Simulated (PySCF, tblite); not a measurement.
# C₇H₇F: changes of charge, part 2 of 4

tblite 0.8.0 and PySCF 2.14.0. Atoms count from 0. Earlier steps stand in the parts before.

## (11) Harmonic vibrations (C7H7F+ (doublet), C[C]1C=CC(=[F+])C=C1): PBE0-D3(BJ)/def2-SVP

What the job is given:

```
{"job": {"xc": "PBE0", "basis": "def2-SVP", "d3": "d3bj", "grid": 2, "kind": "hessian"}, "charge": 1, "multiplicity": 2}
C      2.166535    -0.257553    -0.370078
C      0.730227    -0.072810    -0.111653
C     -0.110183    -1.214930     0.124396
C     -1.451187    -1.066464     0.344454
C     -1.990284     0.247105     0.331548
F     -3.253702     0.397890     0.534459
C     -1.197029     1.403256     0.102152
C      0.142968     1.235144    -0.116266
H      2.599450    -1.032339     0.283474
H      2.291639    -0.647598    -1.402589
H      2.740196     0.674299    -0.294512
H      0.339621    -2.210890     0.128627
H     -2.118225    -1.911749     0.528519
H     -1.677496     2.384359     0.107708
H      0.783388     2.102111    -0.294158
```

The log of the run:

```text
coarse grid: 13032 points
cycle   1  E = -369.6991558364  dE =  1.500e+00  |g| = 3.697e-01  |ddm| = 3.151e+00
cycle   2  E = -369.6426583019  dE =  5.650e-02  |g| = 5.455e-01  |ddm| = 7.947e-01
cycle   3  E = -369.7574831963  dE = -1.148e-01  |g| = 6.050e-02  |ddm| = 4.688e-01
cycle   4  E = -369.7585489655  dE = -1.066e-03  |g| = 3.670e-02  |ddm| = 8.238e-02
cycle   5  E = -369.7592307958  dE = -6.818e-04  |g| = 1.211e-02  |ddm| = 4.443e-02
cycle   6  E = -369.7593100209  dE = -7.923e-05  |g| = 4.966e-03  |ddm| = 1.813e-02
cycle   7  E = -369.7593272177  dE = -1.720e-05  |g| = 1.158e-03  |ddm| = 7.655e-03
cycle   8  E = -369.7593289486  dE = -1.731e-06  |g| = 6.249e-04  |ddm| = 3.062e-03
final grid: 127664 points
cycle   9  E = -369.8122188305  dE = -2.950e-05  |g| = 4.941e-03  |ddm| = 2.746e-02
cycle  10  E = -369.8122138374  dE =  4.993e-06  |g| = 6.212e-03  |ddm| = 1.157e-02
cycle  11  E = -369.8122311245  dE = -1.729e-05  |g| = 1.248e-03  |ddm| = 7.058e-03
cycle  12  E = -369.8122317671  dE = -6.427e-07  |g| = 2.035e-04  |ddm| = 1.394e-03
cycle  13  E = -369.8122317868  dE = -1.966e-08  |g| = 1.183e-04  |ddm| = 2.951e-04
cycle  14  E = -369.8122317973  dE = -1.049e-08  |g| = 2.955e-05  |ddm| = 1.575e-04
cycle  15  E = -369.8122318003  dE = -3.057e-09  |g| = 2.116e-05  |ddm| = 1.052e-04
cycle  16  E = -369.8122318021  dE = -1.772e-09  |g| = 1.223e-05  |ddm| = 9.285e-05
cycle  17  E = -369.8122318030  dE = -9.428e-10  |g| = 3.683e-06  |ddm| = 1.031e-04
cycle  18  E = -369.8122318031  dE = -6.662e-11  |g| = 3.380e-06  |ddm| = 2.268e-05
converged SCF energy = -369.8122318031

mode    cm-1
  1      16.3
  2     113.9
  3     276.4
  4     325.6
  5     367.1
  6     427.3
  7     452.8
  8     505.6
  9     586.6
 10     683.3
 11     743.0
 12     790.0
 13     846.6
 14     855.9
 15     968.6
 16     978.8
 17     994.4
 18    1015.7
 19    1016.9
 20    1134.8
 21    1178.9
 22    1265.8
 23    1280.8
 24    1326.7
 25    1367.7
 26    1396.2
 27    1416.0
 28    1451.2
 29    1461.8
 30    1532.9
 31    1553.5
 32    1732.3
 33    3003.2
 34    3107.3
 35    3198.2
 36    3230.3
 37    3233.7
 38    3245.6
 39    3246.6
ZPE 312.993  H(298)-E 334.635  G(298)-E 227.740 kJ/mol  S 358.53 J/(mol K)
```

Run time: 19 min. Hardware: 1 thread of Intel Xeon Platinum 8259CL at 2.50GHz, shared host; peak memory 2.4 GiB.

Zero-point energy 312.99 kJ/mol (xTB gave 298.44).

## (12) Single point (C7H7F): wB97X-D3(BJ)/ma-def2-TZVP

Geometry: PBE0-D3(BJ)/def2-SVP, that of another charge or spin state.

Settings changed since step 11:

```diff
@@ -1,2 +1,2 @@
-{"job": {"xc": "PBE0", "basis": "def2-SVP", "d3": "d3bj", "grid": 2, "kind": "hessian"}, "charge": 1, "multiplicity": 2}
+{"job": {"kind": "sp", "xc": "wB97X", "basis": "ma-def2-TZVP", "d3": "d3bj", "grid": 2}, "charge": 0, "multiplicity": 1}
 C      2.166535    -0.257553    -0.370078
```

The log of the run:

```text
coarse grid: 13032 points
cycle   1  E = -371.0386881152  dE =  1.683e+00  |g| = 5.069e-01  |ddm| = 3.808e+00
cycle   2  E = -371.0588842537  dE = -2.020e-02  |g| = 4.735e-01  |ddm| = 8.276e-01
cycle   3  E = -371.0917495969  dE = -3.287e-02  |g| = 5.555e-02  |ddm| = 2.989e-01
cycle   4  E = -371.0923710802  dE = -6.215e-04  |g| = 2.242e-02  |ddm| = 1.228e-01
cycle   5  E = -371.0924809713  dE = -1.099e-04  |g| = 5.918e-03  |ddm| = 3.768e-02
cycle   6  E = -371.0924889709  dE = -8.000e-06  |g| = 1.123e-03  |ddm| = 8.997e-03
final grid: 127664 points
cycle   7  E = -371.0728662798  dE = -6.450e-05  |g| = 5.119e-03  |ddm| = 1.134e-01
cycle   8  E = -371.0728671869  dE = -9.071e-07  |g| = 4.756e-03  |ddm| = 1.076e-02
cycle   9  E = -371.0728700220  dE = -2.835e-06  |g| = 4.742e-04  |ddm| = 2.420e-03
cycle  10  E = -371.0728700630  dE = -4.096e-08  |g| = 1.878e-04  |ddm| = 1.179e-03
cycle  11  E = -371.0728700725  dE = -9.463e-09  |g| = 3.016e-05  |ddm| = 2.702e-04
converged SCF energy = -371.0728700725
```

Run time: 34 s. Hardware: 1 thread of Intel Xeon Platinum 8259CL at 2.50GHz, shared host; peak memory 1.5 GiB.

## (13) Single point (C₇H₇F+ (doublet), C[C]1C=CC(=[F+])C=C1): wB97X-D3(BJ)/ma-def2-TZVP

Geometry: PBE0-D3(BJ)/def2-SVP.

Settings changed since step 12:

```diff
@@ -1,2 +1,2 @@
-{"job": {"kind": "sp", "xc": "wB97X", "basis": "ma-def2-TZVP", "d3": "d3bj", "grid": 2}, "charge": 0, "multiplicity": 1}
+{"job": {"kind": "sp", "xc": "wB97X", "basis": "ma-def2-TZVP", "d3": "d3bj", "grid": 2}, "charge": 1, "multiplicity": 2}
 C      2.166535    -0.257553    -0.370078
```

The log of the run:

```text
final grid: 127664 points
cycle   1  E = -370.7516956815  dE = -2.170e-02  |g| = 1.634e-01  |ddm| = 5.206e-01
cycle   2  E = -370.7576666023  dE = -5.971e-03  |g| = 1.243e-01  |ddm| = 3.043e-01
cycle   3  E = -370.7648166716  dE = -7.150e-03  |g| = 1.959e-02  |ddm| = 1.079e-01
cycle   4  E = -370.7649931894  dE = -1.765e-04  |g| = 6.304e-03  |ddm| = 1.516e-02
cycle   5  E = -370.7650630655  dE = -6.988e-05  |g| = 2.760e-03  |ddm| = 1.703e-02
cycle   6  E = -370.7650741859  dE = -1.112e-05  |g| = 9.112e-04  |ddm| = 5.510e-03
cycle   7  E = -370.7650753146  dE = -1.129e-06  |g| = 3.077e-04  |ddm| = 2.807e-03
cycle   8  E = -370.7650753934  dE = -7.877e-08  |g| = 1.578e-04  |ddm| = 1.031e-03
cycle   9  E = -370.7650754101  dE = -1.666e-08  |g| = 4.218e-05  |ddm| = 3.103e-04
cycle  10  E = -370.7650754125  dE = -2.413e-09  |g| = 1.874e-05  |ddm| = 1.038e-04
converged SCF energy = -370.7650754125
```

Wall time 61 s (1 thread of Intel Xeon Platinum 8259CL at 2.50GHz, shared host); peak memory 1.6 GiB.

## (14) Single point (C₇H₇F): wB97X-D3(BJ)/ma-def2-TZVP in acetonitrile

Geometry: PBE0-D3(BJ)/def2-SVP.

What the job is given:

```
{"job": {"kind": "sp", "xc": "wB97X", "basis": "ma-def2-TZVP", "d3": "d3bj", "grid": 2, "solvent": "acetonitrile"}, "charge": 0, "multiplicity": 1}
C      2.225427    -0.243926    -0.134494
C      0.736522    -0.074809    -0.036219
C     -0.103573    -1.185415     0.117565
C     -1.486449    -1.046532     0.191206
C     -2.039292     0.225842     0.111685
F     -3.362783     0.368703     0.190476
C     -1.240308     1.350300    -0.041724
C      0.142132     1.189435    -0.113481
H      2.598437    -0.968693     0.604768
H      2.519454    -0.615366    -1.130293
H      2.750153     0.707772     0.029803
H      0.334100    -2.185355     0.184408
H     -2.144067    -1.909082     0.313914
H     -1.706461     2.335635    -0.098509
H      0.774610     2.073695    -0.229764
```

The log of the run:

```text
final grid: 127664 points
cycle   1  E = -371.0879408158  dE = -5.263e-04  |g| = 1.426e-02  |ddm| = 3.026e-01
cycle   2  E = -371.0879994910  dE = -5.868e-05  |g| = 8.149e-03  |ddm| = 8.185e-02
cycle   3  E = -371.0880161805  dE = -1.669e-05  |g| = 2.089e-03  |ddm| = 1.475e-02
cycle   4  E = -371.0880184937  dE = -2.313e-06  |g| = 8.712e-04  |ddm| = 1.449e-02
cycle   5  E = -371.0880187521  dE = -2.584e-07  |g| = 1.989e-04  |ddm| = 1.937e-03
cycle   6  E = -371.0880187710  dE = -1.893e-08  |g| = 7.303e-05  |ddm| = 9.256e-04
cycle   7  E = -371.0880187743  dE = -3.277e-09  |g| = 2.870e-05  |ddm| = 3.548e-04
converged SCF energy = -371.0880187743
```

It took 33 s on 1 thread of Intel Xeon Platinum 8259CL at 2.50GHz, shared host; peak memory 1.7 GiB.

## (15) Single point (C₇H₇F+ (doublet), C[C]1C=CC(=[F+])C=C1): wB97X-D3(BJ)/ma-def2-TZVP in acetonitrile

Geometry: PBE0-D3(BJ)/def2-SVP.

What the job is given:

```
{"job": {"kind": "sp", "xc": "wB97X", "basis": "ma-def2-TZVP", "d3": "d3bj", "grid": 2, "solvent": "acetonitrile"}, "charge": 1, "multiplicity": 2}
C      2.166535    -0.257553    -0.370078
C      0.730227    -0.072810    -0.111653
C     -0.110183    -1.214930     0.124396
C     -1.451187    -1.066464     0.344454
C     -1.990284     0.247105     0.331548
F     -3.253702     0.397890     0.534459
C     -1.197029     1.403256     0.102152
C      0.142968     1.235144    -0.116266
H      2.599450    -1.032339     0.283474
H      2.291639    -0.647598    -1.402589
H      2.740196     0.674299    -0.294512
H      0.339621    -2.210890     0.128627
H     -2.118225    -1.911749     0.528519
H     -1.677496     2.384359     0.107708
H      0.783388     2.102111    -0.294158
```

The log of the run:

```text
final grid: 127664 points
cycle   1  E = -370.8486136903  dE = -4.851e-04  |g| = 1.299e-02  |ddm| = 3.168e-01
cycle   2  E = -370.8486455225  dE = -3.183e-05  |g| = 1.240e-02  |ddm| = 7.692e-02
cycle   3  E = -370.8486948287  dE = -4.931e-05  |g| = 1.768e-03  |ddm| = 1.103e-02
cycle   4  E = -370.8486984648  dE = -3.636e-06  |g| = 8.946e-04  |ddm| = 1.311e-02
cycle   5  E = -370.8486996453  dE = -1.180e-06  |g| = 4.615e-04  |ddm| = 3.484e-03
cycle   6  E = -370.8487002780  dE = -6.327e-07  |g| = 3.121e-04  |ddm| = 9.745e-04
cycle   7  E = -370.8487007951  dE = -5.171e-07  |g| = 1.495e-04  |ddm| = 1.451e-03
cycle   8  E = -370.8487009184  dE = -1.233e-07  |g| = 8.339e-05  |ddm| = 5.804e-04
cycle   9  E = -370.8487009596  dE = -4.121e-08  |g| = 3.365e-05  |ddm| = 4.521e-04
cycle  10  E = -370.8487009633  dE = -3.671e-09  |g| = 1.540e-05  |ddm| = 1.179e-04
converged SCF energy = -370.8487009633
```

It took 63 s on 1 thread of Intel Xeon Platinum 8259CL at 2.50GHz, shared host; peak memory 1.7 GiB.

## (16) Changes of charge: wB97X-D3(BJ)/ma-def2-TZVP

This step combines the energies above: geometries from PBE0-D3(BJ)/def2-SVP, zero-point and thermal terms from PBE0-D3(BJ)/def2-SVP.

What the job is given:

```
{"job": {"kind": "rx", "dirs": [1], "geom": {"xc": "PBE0", "basis": "def2-SVP", "d3": "d3bj", "grid": 1}, "hess": 1, "level": {"xc": "wB97X", "basis": "ma-def2-TZVP", "d3": "d3bj", "solvents": ["acetonitrile"]}}, "charge": 0, "multiplicity": 1}
C      2.225427    -0.243926    -0.134494
C      0.736522    -0.074809    -0.036219
C     -0.103573    -1.185415     0.117565
C     -1.486449    -1.046532     0.191206
C     -2.039292     0.225842     0.111685
F     -3.362783     0.368703     0.190476
C     -1.240308     1.350300    -0.041724
C      0.142132     1.189435    -0.113481
H      2.598437    -0.968693     0.604768
H      2.519454    -0.615366    -1.130293
H      2.750153     0.707772     0.029803
H      0.334100    -2.185355     0.184408
H     -2.144067    -1.909082     0.313914
H     -1.706461     2.335635    -0.098509
H      0.774610     2.073695    -0.229764
```

Output (the driver's rows laid out field by field):

```text
ionisation and electron attachment, wB97X-D3(BJ)/ma-def2-TZVP // PBE0-D3(BJ)/def2-SVP

row 1
  change                  oxidation
  charge                  1
  multiplicity            2
  vertical_ev             8.8401
  vertical_s2             0.767
  formula                 C7H7F
  smiles                  C[C]1C=CC(=[F+])C=C1
  kept                    yes
  pieces                  1
  point_group             C1
  adiabatic_electronic_ev 8.6502
  adiabatic_ev            8.6162
  free_energy_ev          8.5896
  s2                      0.768
  bonds_moved             4 5 1.334 1.288; 1 2 1.401 1.438; 1 7 1.399 1.434; 4 6 1.388 1.421
  spin_on                 1 C 0.395; 4 C 0.325; 5 F 0.086
  charge_moved            1 C 0.175; 4 C 0.151; 5 F 0.121
  vertical_back_ev        8.3755
  relaxation_parent_ev    0.2747
  relaxation_ion_ev       0.1899
  reorganisation_ev       0.4646
  solution                solvent acetonitrile, absolute_potential_v 6.4515, solvation_parent_kj -13.27, solvation_ion_kj -219.56
```

It took 37 min on 1 thread of Intel Xeon Platinum 8259CL at 2.50GHz, shared host; peak memory 1.7 GiB.

Energy taken up on oxidation, or given off on reduction (eV; adiabatic with zero-point energy):

| change | product | vertical | adiabatic | free energy | reorganisation | ⟨S²⟩ |
| --- | --- | --- | --- | --- | --- | --- |
| oxidation (multiplicity 2) | C[C]1C=CC(=[F+])C=C1 | 8.84 | 8.62 | 8.59 | 0.46 | 0.77 |

On oxidation to multiplicity 2 charge changes most on C1 (+0.17 e), C4 (+0.15 e), F5 (+0.12 e); the spin sits on C1 (0.40), C4 (0.33), F5 (0.09); the bond C4–F5 goes from 1.334 to 1.288 Å; the absolute potential is 6.45 V in acetonitrile.

## (17) Single point (C₇H₇F): PBE0-D3(BJ)/pcseg-2

Geometry: PBE0-D3(BJ)/def2-SVP.

Settings changed since step 16:

```diff
@@ -1,2 +1,2 @@
-{"job": {"kind": "rx", "dirs": [1], "geom": {"xc": "PBE0", "basis": "def2-SVP", "d3": "d3bj", "grid": 1}, "hess": 1, "level": {"xc": "wB97X", "basis": "ma-def2-TZVP", "d3": "d3bj", "solvents": ["acetonitrile"]}}, "charge": 0, "multiplicity": 1}
+{"job": {"kind": "sp", "xc": "PBE0", "basis": "pcseg-2", "d3": "d3bj", "grid": 2}, "charge": 0, "multiplicity": 1}
 C      2.225427    -0.243926    -0.134494
```

The log of the run:

```text
coarse grid: 13032 points
cycle   1  E = -370.4715725289  dE =  1.236e+00  |g| = 5.187e-01  |ddm| = 3.578e+00
cycle   2  E = -370.4483234630  dE =  2.325e-02  |g| = 6.393e-01  |ddm| = 1.142e+00
cycle   3  E = -370.5251780537  dE = -7.685e-02  |g| = 1.025e-01  |ddm| = 5.766e-01
cycle   4  E = -370.5274961588  dE = -2.318e-03  |g| = 4.193e-02  |ddm| = 1.341e-01
cycle   5  E = -370.5279371980  dE = -4.410e-04  |g| = 1.141e-02  |ddm| = 4.314e-02
cycle   6  E = -370.5279640185  dE = -2.682e-05  |g| = 3.203e-03  |ddm| = 1.174e-02
cycle   7  E = -370.5279663143  dE = -2.296e-06  |g| = 5.858e-04  |ddm| = 3.280e-03
final grid: 127664 points
cycle   8  E = -370.5284577563  dE = -8.831e-05  |g| = 7.442e-03  |ddm| = 8.784e-02
cycle   9  E = -370.5284518621  dE =  5.894e-06  |g| = 9.302e-03  |ddm| = 1.599e-02
cycle  10  E = -370.5284714825  dE = -1.962e-05  |g| = 1.431e-03  |ddm| = 8.309e-03
cycle  11  E = -370.5284718312  dE = -3.487e-07  |g| = 2.927e-04  |ddm| = 1.986e-03
cycle  12  E = -370.5284718448  dE = -1.365e-08  |g| = 1.498e-04  |ddm| = 3.700e-04
cycle  13  E = -370.5284718502  dE = -5.371e-09  |g| = 4.214e-05  |ddm| = 1.484e-04
converged SCF energy = -370.5284718502
```

It took 32 s on 1 thread of Intel Xeon Platinum 8259CL at 2.50GHz, shared host; peak memory 1.2 GiB.

## (18) Single point (C7H7F+ (doublet)): PBE0-D3(BJ)/pcseg-2

Geometry: PBE0-D3(BJ)/def2-SVP, that of another charge or spin state.

Settings changed since step 17:

```diff
@@ -1,2 +1,2 @@
-{"job": {"kind": "sp", "xc": "PBE0", "basis": "pcseg-2", "d3": "d3bj", "grid": 2}, "charge": 0, "multiplicity": 1}
+{"job": {"kind": "sp", "xc": "PBE0", "basis": "pcseg-2", "d3": "d3bj", "grid": 2}, "charge": 1, "multiplicity": 2}
 C      2.225427    -0.243926    -0.134494
```

The log of the run:

```text
final grid: 127664 points
cycle   1  E = -370.2068138869  dE = -1.264e-09  |g| = 5.627e-05  |ddm| = 1.105e-04
converged SCF energy = -370.2068138869
```

Run time: 2.3 min. Hardware: 1 thread of Intel Xeon Platinum 8259CL at 2.50GHz, shared host; peak memory 1.5 GiB.

## (19) Single point (C7H7F): PBE0-D3(BJ)/pcseg-2

Geometry: PBE0-D3(BJ)/def2-SVP, that of another charge or spin state.

What the job is given:

```
{"job": {"kind": "sp", "xc": "PBE0", "basis": "pcseg-2", "d3": "d3bj", "grid": 2}, "charge": 0, "multiplicity": 1}
C      2.166535    -0.257553    -0.370078
C      0.730227    -0.072810    -0.111653
C     -0.110183    -1.214930     0.124396
C     -1.451187    -1.066464     0.344454
C     -1.990284     0.247105     0.331548
F     -3.253702     0.397890     0.534459
C     -1.197029     1.403256     0.102152
C      0.142968     1.235144    -0.116266
H      2.599450    -1.032339     0.283474
H      2.291639    -0.647598    -1.402589
H      2.740196     0.674299    -0.294512
H      0.339621    -2.210890     0.128627
H     -2.118225    -1.911749     0.528519
H     -1.677496     2.384359     0.107708
H      0.783388     2.102111    -0.294158
```

The log of the run:

```text
coarse grid: 13032 points
cycle   1  E = -370.4604945641  dE =  1.246e+00  |g| = 5.234e-01  |ddm| = 3.546e+00
cycle   2  E = -370.4349984141  dE =  2.550e-02  |g| = 6.404e-01  |ddm| = 1.088e+00
cycle   3  E = -370.5153335683  dE = -8.034e-02  |g| = 1.100e-01  |ddm| = 5.453e-01
cycle   4  E = -370.5182804749  dE = -2.947e-03  |g| = 4.162e-02  |ddm| = 1.519e-01
cycle   5  E = -370.5187041778  dE = -4.237e-04  |g| = 1.200e-02  |ddm| = 4.296e-02
cycle   6  E = -370.5187342568  dE = -3.008e-05  |g| = 2.755e-03  |ddm| = 1.142e-02
cycle   7  E = -370.5187359400  dE = -1.683e-06  |g| = 4.229e-04  |ddm| = 2.660e-03
final grid: 127664 points
cycle   8  E = -370.5193108327  dE = -8.660e-05  |g| = 7.014e-03  |ddm| = 8.108e-02
cycle   9  E = -370.5193068456  dE =  3.987e-06  |g| = 8.287e-03  |ddm| = 1.566e-02
cycle  10  E = -370.5193232859  dE = -1.644e-05  |g| = 1.418e-03  |ddm| = 7.677e-03
cycle  11  E = -370.5193236519  dE = -3.660e-07  |g| = 3.269e-04  |ddm| = 1.902e-03
cycle  12  E = -370.5193236716  dE = -1.964e-08  |g| = 1.733e-04  |ddm| = 4.093e-04
cycle  13  E = -370.5193236787  dE = -7.146e-09  |g| = 3.502e-05  |ddm| = 1.546e-04
converged SCF energy = -370.5193236787
```

Run time: 31 s. Hardware: 1 thread of Intel Xeon Platinum 8259CL at 2.50GHz, shared host; peak memory 1.2 GiB.

## (20) Single point (C₇H₇F+ (doublet), C[C]1C=CC(=[F+])C=C1): PBE0-D3(BJ)/pcseg-2

Geometry: PBE0-D3(BJ)/def2-SVP.

Settings changed since step 19:

```diff
@@ -1,2 +1,2 @@
-{"job": {"kind": "sp", "xc": "PBE0", "basis": "pcseg-2", "d3": "d3bj", "grid": 2}, "charge": 0, "multiplicity": 1}
+{"job": {"kind": "sp", "xc": "PBE0", "basis": "pcseg-2", "d3": "d3bj", "grid": 2}, "charge": 1, "multiplicity": 2}
 C      2.166535    -0.257553    -0.370078
```

The log of the run:

```text
final grid: 127664 points
cycle   1  E = -370.1791007110  dE =  1.045e-03  |g| = 2.573e-01  |ddm| = 6.017e-01
cycle   2  E = -370.1641016988  dE =  1.500e-02  |g| = 3.119e-01  |ddm| = 5.182e-01
cycle   3  E = -370.2126543871  dE = -4.855e-02  |g| = 4.766e-02  |ddm| = 2.742e-01
cycle   4  E = -370.2135375563  dE = -8.832e-04  |g| = 1.103e-02  |ddm| = 4.689e-02
cycle   5  E = -370.2135952184  dE = -5.766e-05  |g| = 6.555e-03  |ddm| = 1.380e-02
cycle   6  E = -370.2136207874  dE = -2.557e-05  |g| = 2.132e-03  |ddm| = 6.366e-03
cycle   7  E = -370.2136235988  dE = -2.811e-06  |g| = 1.005e-03  |ddm| = 2.466e-03
cycle   8  E = -370.2136242933  dE = -6.945e-07  |g| = 2.426e-04  |ddm| = 1.205e-03
cycle   9  E = -370.2136243328  dE = -3.947e-08  |g| = 9.088e-05  |ddm| = 3.149e-04
cycle  10  E = -370.2136243370  dE = -4.280e-09  |g| = 3.974e-05  |ddm| = 1.150e-04
converged SCF energy = -370.2136243370
```

Wall time 52 s (1 thread of Intel Xeon Platinum 8259CL at 2.50GHz, shared host); peak memory 1.5 GiB.

## (21) Single point (C₇H₇F): PBE0-D3(BJ)/pcseg-2 in dimethylsulfoxide

Geometry: PBE0-D3(BJ)/def2-SVP.

What the job is given:

```
{"job": {"kind": "sp", "xc": "PBE0", "basis": "pcseg-2", "d3": "d3bj", "grid": 2, "solvent": "dimethylsulfoxide"}, "charge": 0, "multiplicity": 1}
C      2.225427    -0.243926    -0.134494
C      0.736522    -0.074809    -0.036219
C     -0.103573    -1.185415     0.117565
C     -1.486449    -1.046532     0.191206
C     -2.039292     0.225842     0.111685
F     -3.362783     0.368703     0.190476
C     -1.240308     1.350300    -0.041724
C      0.142132     1.189435    -0.113481
H      2.598437    -0.968693     0.604768
H      2.519454    -0.615366    -1.130293
H      2.750153     0.707772     0.029803
H      0.334100    -2.185355     0.184408
H     -2.144067    -1.909082     0.313914
H     -1.706461     2.335635    -0.098509
H      0.774610     2.073695    -0.229764
```

The log of the run:

```text
final grid: 127664 points
cycle   1  E = -370.5335202346  dE = -4.977e-04  |g| = 2.097e-02  |ddm| = 2.212e-01
cycle   2  E = -370.5334985935  dE =  2.164e-05  |g| = 2.361e-02  |ddm| = 7.625e-02
cycle   3  E = -370.5336333614  dE = -1.348e-04  |g| = 3.695e-03  |ddm| = 2.983e-02
cycle   4  E = -370.5336366306  dE = -3.269e-06  |g| = 1.044e-03  |ddm| = 3.872e-03
cycle   5  E = -370.5336369290  dE = -2.984e-07  |g| = 3.122e-04  |ddm| = 2.031e-03
cycle   6  E = -370.5336369497  dE = -2.078e-08  |g| = 9.897e-05  |ddm| = 4.050e-04
cycle   7  E = -370.5336369519  dE = -2.160e-09  |g| = 1.952e-05  |ddm| = 1.233e-04
converged SCF energy = -370.5336369519
```

It took 28 s on 1 thread of Intel Xeon Platinum 8259CL at 2.50GHz, shared host; peak memory 1.5 GiB.

## (22) Single point (C₇H₇F+ (doublet), C[C]1C=CC(=[F+])C=C1): PBE0-D3(BJ)/pcseg-2 in dimethylsulfoxide

Geometry: PBE0-D3(BJ)/def2-SVP.

What the job is given:

```
{"job": {"kind": "sp", "xc": "PBE0", "basis": "pcseg-2", "d3": "d3bj", "grid": 2, "solvent": "dimethylsulfoxide"}, "charge": 1, "multiplicity": 2}
C      2.166535    -0.257553    -0.370078
C      0.730227    -0.072810    -0.111653
C     -0.110183    -1.214930     0.124396
C     -1.451187    -1.066464     0.344454
C     -1.990284     0.247105     0.331548
F     -3.253702     0.397890     0.534459
C     -1.197029     1.403256     0.102152
C      0.142968     1.235144    -0.116266
H      2.599450    -1.032339     0.283474
H      2.291639    -0.647598    -1.402589
H      2.740196     0.674299    -0.294512
H      0.339621    -2.210890     0.128627
H     -2.118225    -1.911749     0.528519
H     -1.677496     2.384359     0.107708
H      0.783388     2.102111    -0.294158
```

The log of the run:

```text
final grid: 127664 points
cycle   1  E = -370.2975778835  dE = -3.897e-04  |g| = 2.015e-02  |ddm| = 1.480e-01
cycle   2  E = -370.2973343526  dE =  2.435e-04  |g| = 3.217e-02  |ddm| = 4.925e-02
cycle   3  E = -370.2977467172  dE = -4.124e-04  |g| = 1.878e-03  |ddm| = 2.502e-02
cycle   4  E = -370.2977481630  dE = -1.446e-06  |g| = 1.184e-03  |ddm| = 2.771e-03
cycle   5  E = -370.2977490198  dE = -8.568e-07  |g| = 5.227e-04  |ddm| = 1.297e-03
cycle   6  E = -370.2977493943  dE = -3.744e-07  |g| = 2.289e-04  |ddm| = 8.791e-04
cycle   7  E = -370.2977495225  dE = -1.283e-07  |g| = 1.315e-04  |ddm| = 5.863e-04
cycle   8  E = -370.2977495708  dE = -4.831e-08  |g| = 5.116e-05  |ddm| = 4.225e-04
cycle   9  E = -370.2977495767  dE = -5.830e-09  |g| = 2.739e-05  |ddm| = 1.415e-04
converged SCF energy = -370.2977495767
```

Run time: 49 s. Hardware: 1 thread of Intel Xeon Platinum 8259CL at 2.50GHz, shared host; peak memory 1.5 GiB.

[end of part 2 of 4]
